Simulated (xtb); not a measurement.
**C3H10AlAs (SMILES C=[C](C)[AlH2-][AsH3+]) at GFN0-xTB**

Aim: the energy change on altering one bond length of C3H10AlAs at GFN0-xTB, from 2 runs. 

Program for the calculation: xtb 6.7.1.

12 further runs of the same task are left out: 12 set aside as unsound or not needed.

### 1 Starting point

C3H10AlAs: 15 atoms, total charge 0, spin state singlet. As SMILES, `C=[C](C)[AlH2-][AsH3+]`. Geometry: a GFN2-xTB relaxation, a rough one for these elements and not checked as a minimum. This is one conformer, not always the lowest.

Bond lengths: C1–C2 1.339 Å, C2–C3 1.504 Å, C2–Al4 2.002 Å, Al4–As5 2.644 Å, C1–H6 1.094 Å, C1–H7 1.083 Å, C3–H8 1.091 Å, C3–H9 1.091 Å, C3–H10 1.090 Å, Al4–H11 1.572 Å, Al4–H12 1.561 Å, As5–H13 1.502 Å, As5–H14 1.489 Å, As5–H15 1.493 Å. Some angles: C1–C2–C3 120.7°, C1–C2–Al4 105.5°, C3–C2–Al4 133.7°, C2–Al4–As5 94.6°, C2–C1–H6 119.0°, C2–C1–H7 125.0°, C2–C3–H8 109.5°, C2–C3–H9 112.0°, C2–C3–H10 110.2°, C2–Al4–H11 122.7°.

### 2 Energy and gradient at GFN0-xTB

File .CHRG:

```
0
```

File .UHF:

```
0
```

File mol.coord:

```
$coord
      0.264070328655      1.026177977456      2.943947637771  c
      1.078939130855     -0.847787831291      1.452972622702  c
      3.841945492193     -1.500877179962      1.320521718627  c
     -2.005150596318     -2.158615254899     -0.301071166175  al
     -2.913541944426      2.099731388855     -2.750685347005  as
     -1.763190063321      1.412154538410      3.051378567956  h
      1.455542650232      2.162243529058      4.161025748336  h
      4.178637995817     -3.273572565689      2.319336461798  h
      5.021871587148     -0.036150460764      2.164945837416  h
      4.412472706479     -1.783806975340     -0.638878608213  h
     -1.877953130869     -3.675914154883     -2.852220331681  h
     -4.536193075858     -2.234431067019      1.213884473415  h
     -2.730276304859      4.929029342645     -2.883155148342  h
     -0.349467052227      1.851988293917     -3.883198213493  h
     -4.077707723501      2.029811522244     -5.318823150372  h
$end
```

Command:

```sh
$ xtb --grad --gfn0 -- mol.coord > out.txt
```

What it wrote:

```text
* xtb version 6.7.1
   ID    Z sym.   atoms
    1    6 c      1-3
    2   13 al     4
    3   33 as     5
    4    1 h      6-15

           -------------------------------------------------
          |                Calculation Setup                |
           -------------------------------------------------

          program call               : xtb --grad --gfn0 -- mol.coord
          coordinate file            : mol.coord
          omp threads                :                     1

########################################################################
[WARNING] Please study the warnings concerning your input carefully
-1- prog_main_parseArguments: The use of '--gfn0' is discouraged, please use '--gfn 0' next time
########################################################################

           -------------------------------------------------
          |                 G F N 0 - x T B                 |
           -------------------------------------------------

      * Hamiltonian:
        H0-scaling (s, p, d)           2.000000    2.486800    2.270000
        zeta-weighting                 1.000000
      * Dispersion:
        s8                             2.850000
        a1                             0.800000
        a2                             4.600000
        s9                             0.000000
      * Repulsion:
        kExp                           1.500000
        rExp                           1.000000
      * Coulomb:
        alpha                          0.000000
        third order                    atomic
        anisotropic                    false
      * Polar bond correction:
        rad-shift                      0.053700
        strength                      -0.012900
        en-exp                         3.484700
        en-scale                       0.509700

          ...................................................
          :                      SETUP                      :
          :.................................................:
          :  # basis functions                  52          :
          :  # atomic orbitals                  50          :
          :  # shells                           32          :
          :  # electrons                        30          :
          :  electronic temp.          300.0000000     K    :
          :  accuracy                    1.0000000          :
          :  -> integral cutoff          0.2500000E+02      :
          :  -> integral neglect         0.1000000E-07      :
          ...................................................
  Checking positiv definite overlap ...  done.

         #    Occupation            Energy/Eh            Energy/eV
      -------------------------------------------------------------
         1        2.0000           -0.6447895             -17.5456
       ...           ...                  ...                  ...
         9        2.0000           -0.5139131             -13.9843
        10        2.0000           -0.4939579             -13.4413
        11        2.0000           -0.4924348             -13.3998
        12        2.0000           -0.4910650             -13.3626
        13        2.0000           -0.4564865             -12.4216
        14        2.0000           -0.4398286             -11.9683
        15        2.0000           -0.4310474             -11.7294 (HOMO)
        16                         -0.2706185              -7.3639 (LUMO)
        17                         -0.2387474              -6.4966
        18                         -0.2302604              -6.2657
        19                         -0.2085970              -5.6762
        20                         -0.1603167              -4.3624
       ...                                ...                  ...
        50                          2.3176209              63.0657
      -------------------------------------------------------------
                  HL-Gap            0.1604289 Eh            4.3655 eV
             Fermi-level            0.0000000 Eh            0.0000 eV

 EHT (total)                   0 d,  0 h,  0 min,  0.006 sec
 EHT setup                      ...        0 min,  0.000 sec (  2.733%)
 Coordination number            ...        0 min,  0.000 sec (  1.574%)
 EEQ model density              ...        0 min,  0.000 sec (  1.309%)
 D4 Dispersion                  ...        0 min,  0.000 sec (  4.631%)
 Integral evaluation            ...        0 min,  0.002 sec ( 29.686%)
 Cholesky factorization         ...        0 min,  0.000 sec (  1.096%)
 Zeroth order Hamiltonian       ...        0 min,  0.001 sec (  9.298%)
 Gradient calculation           ...        0 min,  0.003 sec ( 47.048%)

         :::::::::::::::::::::::::::::::::::::::::::::::::::::
         ::                     SUMMARY                     ::
         :::::::::::::::::::::::::::::::::::::::::::::::::::::
         :: total energy             -15.727976690543 Eh    ::
         :: gradient norm              0.029310789017 Eh/a0 ::
         :: HOMO-LUMO gap              4.365492962008 eV    ::
         ::.................................................::
         :: H0 energy                -15.880323757706 Eh    ::
         :: repulsion energy           0.192841362435 Eh    ::
         :: electrostat energy        -0.035986707466 Eh    ::
         :: -> Gsolv                   0.000000000000 Eh    ::
         ::    -> Gsasa                0.000000000000 Eh    ::
         ::    -> Gshift               0.000000000000 Eh    ::
         :: dispersion energy         -0.004507587806 Eh    ::
         :: short-range corr.          0.000000000000 Eh    ::
         :: add. restraining           0.000000000000 Eh    ::
         :: total charge               0.000000000000 e     ::
         :::::::::::::::::::::::::::::::::::::::::::::::::::::

           -------------------------------------------------
          |                Property Printout                |
           -------------------------------------------------

    * Orbital Energies and Occupations

         #    Occupation            Energy/Eh            Energy/eV
      -------------------------------------------------------------
         1        2.0000           -0.6447895             -17.5456
       ...           ...                  ...                  ...
         3        2.0000           -0.6234855             -16.9659
         4        2.0000           -0.5781279             -15.7317
         5        2.0000           -0.5518393             -15.0163
         6        2.0000           -0.5355703             -14.5736
         7        2.0000           -0.5330601             -14.5053
         8        2.0000           -0.5156844             -14.0325
         9        2.0000           -0.5139131             -13.9843
        10        2.0000           -0.4939579             -13.4413
        11        2.0000           -0.4924348             -13.3998
        12        2.0000           -0.4910650             -13.3626
        13        2.0000           -0.4564865             -12.4216
        14        2.0000           -0.4398286             -11.9683
        15        2.0000           -0.4310474             -11.7294 (HOMO)
        16                         -0.2706185              -7.3639 (LUMO)
        17                         -0.2387474              -6.4966
        18                         -0.2302604              -6.2657
        19                         -0.2085970              -5.6762
        20                         -0.1603167              -4.3624
        21                         -0.1545558              -4.2057
        22                         -0.1300321              -3.5384
        23                         -0.1178390              -3.2066
        24                         -0.1144044              -3.1131
        25                         -0.1029400              -2.8011
        26                         -0.0948517              -2.5810
       ...                                ...                  ...
        50                          2.3176209              63.0657
      -------------------------------------------------------------
                  HL-Gap            0.1604289 Eh            4.3655 eV
             Fermi-level            0.0000000 Eh            0.0000 eV

     #   Z          covCN         q      C6AA      α(0)
     1   6 c        3.023    -0.302    38.315    10.122
     2   6 c        2.792    -0.075    31.516     9.167
     3   6 c        3.757    -0.295    29.788     7.875
     4  13 al       3.601     0.259   140.976    23.121
     5  33 as       3.741    -0.097   239.703    28.129
     6   1 h        0.924     0.112     1.677     2.025
     7   1 h        0.925     0.128     1.548     1.946
     8   1 h        0.924     0.100     1.781     2.087
     9   1 h        0.924     0.109     1.708     2.044
    10   1 h        0.924     0.097     1.814     2.106
    11   1 h        0.875    -0.057     4.279     3.239
    12   1 h        0.878    -0.055     4.228     3.219
    13   1 h        0.971     0.028     2.615     2.527
    14   1 h        0.973     0.026     2.631     2.535
    15   1 h        0.972     0.022     2.700     2.568

 Mol. C6AA /au·bohr⁶  :       3581.564433
 Mol. C8AA /au·bohr⁸  :     157539.400728
 Mol. α(0) /au        :        102.708746

Wiberg/Mayer (AO) data.
largest (>0.10) Wiberg bond orders for each atom

 ---------------------------------------------------------------------------
     #   Z sym  total        # sym  WBO       # sym  WBO       # sym  WBO
 ---------------------------------------------------------------------------
     1   6 c    3.989 --     2 c    1.932     7 h    0.967     6 h    0.928
     2   6 c    3.814 --     1 c    1.932     3 c    1.033     4 al   0.828
     3   6 c    3.980 --     2 c    1.033     9 h    0.975    10 h    0.970
                             8 h    0.966
     4  13 al   3.126 --    12 h    0.881    11 h    0.870     2 c    0.828
                             5 as   0.278
     5  33 as   3.119 --    15 h    0.945    14 h    0.944    13 h    0.930
                             4 al   0.278
     6   1 h    0.982 --     1 c    0.928
     7   1 h    0.984 --     1 c    0.967
     8   1 h    0.987 --     3 c    0.966
     9   1 h    0.978 --     3 c    0.975
    10   1 h    0.987 --     3 c    0.970
    11   1 h    0.895 --     4 al   0.870
    12   1 h    0.892 --     4 al   0.881
    13   1 h    0.976 --     5 as   0.930
    14   1 h    0.970 --     5 as   0.944
    15   1 h    0.973 --     5 as   0.945
 ---------------------------------------------------------------------------

Topologies differ in total number of bonds
Writing topology from bond orders to xtbtopo.mol

 dipole moment from electron density (au)
     X       Y       Z
   0.0877   1.3116  -0.1697  total (Debye):    3.369

           -------------------------------------------------
          | TOTAL ENERGY              -15.727976690543 Eh   |
          | GRADIENT NORM               0.029310789017 Eh/α |
          | HOMO-LUMO GAP               4.365492962008 eV   |
           -------------------------------------------------

------------------------------------------------------------------------
------------------------------------------------------------------------
 total:
 * wall-time:     0 d,  0 h,  0 min,  0.020 sec
 *  cpu-time:     0 d,  0 h,  0 min,  0.020 sec
 * ratio c/w:     0.958 speedup
 SCF:
 * wall-time:     0 d,  0 h,  0 min,  0.007 sec
 *  cpu-time:     0 d,  0 h,  0 min,  0.006 sec
 * ratio c/w:     0.878 speedup
```

Standard error:

```text
normal termination of xtb
```

Wall time 0.051 s (1 thread of Intel Xeon Platinum 8488C (Sapphire Rapids), shared host).

(Part 1 of 2 ends here.)
